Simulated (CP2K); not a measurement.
# GFN2-xTB run of [NbO4]3− ([NbO4]3-)

What is the energy change on altering one bond length of [NbO4]3− ([NbO4]3-) at GFN2-xTB? 

The calculation is run with CP2K 2026.2.

3 further runs of the same task are left out: 1 that didn't finish, 2 set aside as unsound or not needed.

### 1 The structure to begin with

[NbO4]3− has 5 atoms, charge -3, and is taken as a singlet. SMILES: `[O]=[Nb-3](=[O])(=[O])=[O]`. The shape comes from GFN2-xTB, which is rough for such elements, and wasn't checked as a minimum.

Bond lengths: Nb1–O2 1.853 Å, Nb1–O3 1.854 Å, Nb1–O4 1.854 Å, Nb1–O5 1.853 Å. Angles: O2–Nb1–O3 109.4°, O2–Nb1–O4 109.4°, O2–Nb1–O5 109.5°, O3–Nb1–O4 109.3°, O3–Nb1–O5 109.6°, O4–Nb1–O5 109.6°.

### 2 Energy and forces at GFN2-xTB

Input file job.inp:

```
&FORCE_EVAL
    METHOD QS
    &DFT
        CHARGE -3
        &QS
            METHOD XTB
            EPS_DEFAULT 1.0E-10
            &XTB
                GFN_TYPE TBLITE
                &TBLITE
                    METHOD GFN2
                &END
                CHECK_ATOMIC_CHARGES F
            &END
        &END
        &POISSON
            PERIODIC NONE
            POISSON_SOLVER ANALYTIC
        &END
        &SCF
            SCF_GUESS ATOMIC
            EPS_SCF 1.0E-06
            MAX_SCF 150
            ADDED_MOS 8
            &DIAGONALIZATION
                ALGORITHM STANDARD
            &END
            &MIXING
                METHOD DIRECT_P_MIXING
                ALPHA 0.4
            &END
            &SMEAR ON
                METHOD FERMI_DIRAC
                ELECTRONIC_TEMPERATURE [K] 300
            &END
        &END
        &PRINT
            &MOMENTS
                PERIODIC F
                REFERENCE COM
                MAX_MOMENT 1
            &END
            &MO ON
                ENERGIES T
                OCCUPATION_NUMBERS T
                NDIGITS 6
                &EACH
                    QS_SCF 0
                &END
                ADD_LAST NUMERIC
            &END
            &HIRSHFELD OFF
            &END
        &END
    &END
    &SUBSYS
        &CELL
            ABC 10.6 11 10.5
            PERIODIC NONE
        &END
        &COORD
            UNIT bohr
            Nb    -0.0012283    -0.0025133    -0.0008504
            O      0.0218452    -0.0354702     3.5008121
            O      3.2953233     0.0244153    -1.1853496
            O     -1.6627700     2.8681885    -1.1291869
            O     -1.6531702    -2.8546203    -1.1854252
        &END
        &TOPOLOGY
            &CENTER_COORDINATES
            &END
        &END
    &END
    &PRINT
        &FORCES ON
        &END
    &END
&END

&GLOBAL
    PROJECT_NAME job
    RUN_TYPE ENERGY_FORCE
    PRINT_LEVEL MEDIUM
&END
```

Command:

```bash
$ OMP_NUM_THREADS=1 cp2k.psmp -i job.inp > job.out 2>&1
```

Log:

```text
CP2K| version string:                                       CP2K version 2026.2
[...]
 GLOBAL| Method name                                                        CP2K
[...]
 GLOBAL| Run type                                                   ENERGY_FORCE
[...]
                             - Atoms:                                          5
[...]
                             - Spherical basis functions:                     25
[...]
 Number of electrons:                                                         32
[...]
  *** SCF run converged in    47 steps ***
[...]
  Fermi energy:                                                 0.36137502426657
[...]
 TB_DIPOLE| Moment [Debye]         -0.00475967      -0.01193308      -0.00064579
 TB_DIPOLE| Derivative [a.u.]       0.00000000       0.00000000       0.00000000
[...]
 ENERGY| Total FORCE_EVAL ( QS ) energy [hartree]            -18.237287681488443
 FORCES| Atomic forces [hartree/bohr]
 FORCES|   Atom     x               y               z               |f|
 FORCES|      1  1.27764346E-04  3.27889548E-04  6.65661946E-06   3.51965332E-04
 FORCES|      2 -1.23382565E-05 -1.31151295E-04  8.15633953E-03   8.15740323E-03
 FORCES|      3  7.53419347E-03 -1.23074643E-04 -2.79349805E-03   8.03634556E-03
 FORCES|      4 -3.90889929E-03  6.45823982E-03 -2.59197123E-03   7.98164582E-03
 FORCES|      5 -3.74072027E-03 -6.53190343E-03 -2.77752687E-03   8.02330394E-03
 FORCES| Sum     6.72205347E-17 -6.41847686E-17 -8.28330460E-17
 FORCES| Total atomic force                                       1.24497383E-16
[...]
```

Wall time 1.1 s (1 thread of Intel Xeon Platinum 8488C (Sapphire Rapids), shared host); peak memory 0.19 GiB.

### 3 The distorted shape at the same level

Input file run.inp:

```
&GLOBAL
  PROJECT run
  RUN_TYPE ENERGY_FORCE
  PRINT_LEVEL MEDIUM
&END GLOBAL
&FORCE_EVAL
  METHOD QS
  &DFT
    CHARGE -3
    ! Quickstep
    &QS
      METHOD XTB
      EPS_DEFAULT 1.0E-10
      &XTB
        GFN_TYPE TBLITE
        &TBLITE
          METHOD GFN2
        &END TBLITE
        CHECK_ATOMIC_CHARGES F
      &END XTB
    &END QS
    &POISSON
      PERIODIC NONE
      POISSON_SOLVER ANALYTIC
    &END POISSON
    ! SCF settings
    &SCF
      SCF_GUESS ATOMIC
      EPS_SCF 1.0E-06
      MAX_SCF 150
      ADDED_MOS 8
      &DIAGONALIZATION
        ALGORITHM STANDARD
      &END DIAGONALIZATION
      &MIXING
        METHOD DIRECT_P_MIXING
        ALPHA 0.4
      &END MIXING
      &SMEAR ON
        METHOD FERMI_DIRAC
        ELECTRONIC_TEMPERATURE [K] 300
      &END SMEAR
    &END SCF
    ! extra output
    &PRINT
      &MOMENTS
        PERIODIC F
        REFERENCE COM
        MAX_MOMENT 1
      &END MOMENTS
      &MO ON
        ENERGIES T
        OCCUPATION_NUMBERS T
        NDIGITS 6
        &EACH
          QS_SCF 0
        &END EACH
        ADD_LAST NUMERIC
      &END MO
      &HIRSHFELD OFF
      &END HIRSHFELD
    &END PRINT
  &END DFT
  &SUBSYS
    ! box in angstrom
    &CELL
      ABC 10.4 11 10.5
      PERIODIC NONE
    &END CELL
    &COORD
      UNIT bohr
      Nb     0.3284930     0.0001795    -0.1193249
      O      0.3515665    -0.0327773     3.3823376
      O      3.2953233     0.0244153    -1.1853496
      O     -1.3330487     2.8708814    -1.2476614
      O     -1.3234489    -2.8519274    -1.3038997
    &END COORD
    &TOPOLOGY
      &CENTER_COORDINATES
      &END CENTER_COORDINATES
    &END TOPOLOGY
  &END SUBSYS
  ! extra output
  &PRINT
    &FORCES ON
    &END FORCES
  &END PRINT
&END FORCE_EVAL
```

Command:

```bash
$ OMP_NUM_THREADS=1 cp2k.psmp run.inp > run.out
```

Log:

```text
CP2K| version string:                                       CP2K version 2026.2
[...]
 GLOBAL| Method name                                                        CP2K
[...]
 GLOBAL| Run type                                                   ENERGY_FORCE
[...]
                             - Atoms:                                          5
[...]
                             - Spherical basis functions:                     25
[...]
 Number of electrons:                                                         32
[...]
  *** SCF run converged in    56 steps ***
[...]
  Fermi energy:                                                 0.38581426791493
[...]
 TB_DIPOLE| Moment [Debye]          1.01581323      -0.00435052      -0.36772674
 TB_DIPOLE| Derivative [a.u.]       0.00000000       0.00000000       0.00000000
[...]
 ENERGY| Total FORCE_EVAL ( QS ) energy [hartree]            -18.224112242477506
 FORCES| Atomic forces [hartree/bohr]
 FORCES|   Atom     x               y               z               |f|
 FORCES|      1 -6.73730201E-02 -2.41178867E-04  2.42582524E-02   7.16075752E-02
 FORCES|      2 -1.56113950E-03 -1.68878613E-04  1.14016330E-02   1.15092534E-02
 FORCES|      3  8.22361636E-02  4.61133222E-04 -2.96515139E-02   8.74197434E-02
 FORCES|      4 -6.74803056E-03  8.64846290E-03 -2.89686173E-03   1.13456439E-02
 FORCES|      5 -6.55397342E-03 -8.69953864E-03 -3.11150979E-03   1.13277550E-02
 FORCES| Sum    -6.07153217E-18  2.77555756E-17 -4.81385765E-17
 FORCES| Total atomic force                                       5.58977461E-17
[...]
```

Run time: 1.3 s. Hardware: 1 thread of Intel Xeon Platinum 8488C (Sapphire Rapids), shared host; peak memory 0.19 GiB.

### 4 What came out

At GFN2-xTB:

```
                                                          quantity         value
                                         first shape: total energy  -18.23729 Eh
                                          first shape: HOMO energy       6.29 eV
                                          first shape: LUMO energy      10.73 eV
                                        first shape: HOMO–LUMO gap       4.44 eV
                             first shape: largest force on an atom    0.419 eV/Å
                                     distorted shape: total energy  -18.22411 Eh
                                      distorted shape: HOMO energy       6.67 eV
                                      distorted shape: LUMO energy      11.39 eV
                                    distorted shape: HOMO–LUMO gap       4.72 eV
                         distorted shape: largest force on an atom    4.495 eV/Å
energy change with the Nb1–O3 bond shortened from 1.854 to 1.668 Å      0.359 eV
```

With the Nb1–O3 bond shortened from 1.854 to 1.668 Å the energy rises by 0.36 eV (8.3 kcal/mol). The first shape isn't relaxed at this level, so the change isn't measured from a minimum. The largest force (first shape) is 0.42 eV/Å: the shape isn't a stationary point for this species at this level. The HOMO (first shape) lies at positive energy, 6.29 eV: the electron is unbound at this level or held by a compact basis; values depend on the basis. The HOMO (distorted shape) lies at positive energy, 6.67 eV: the electron is unbound at this level or held by a compact basis; values depend on the basis.
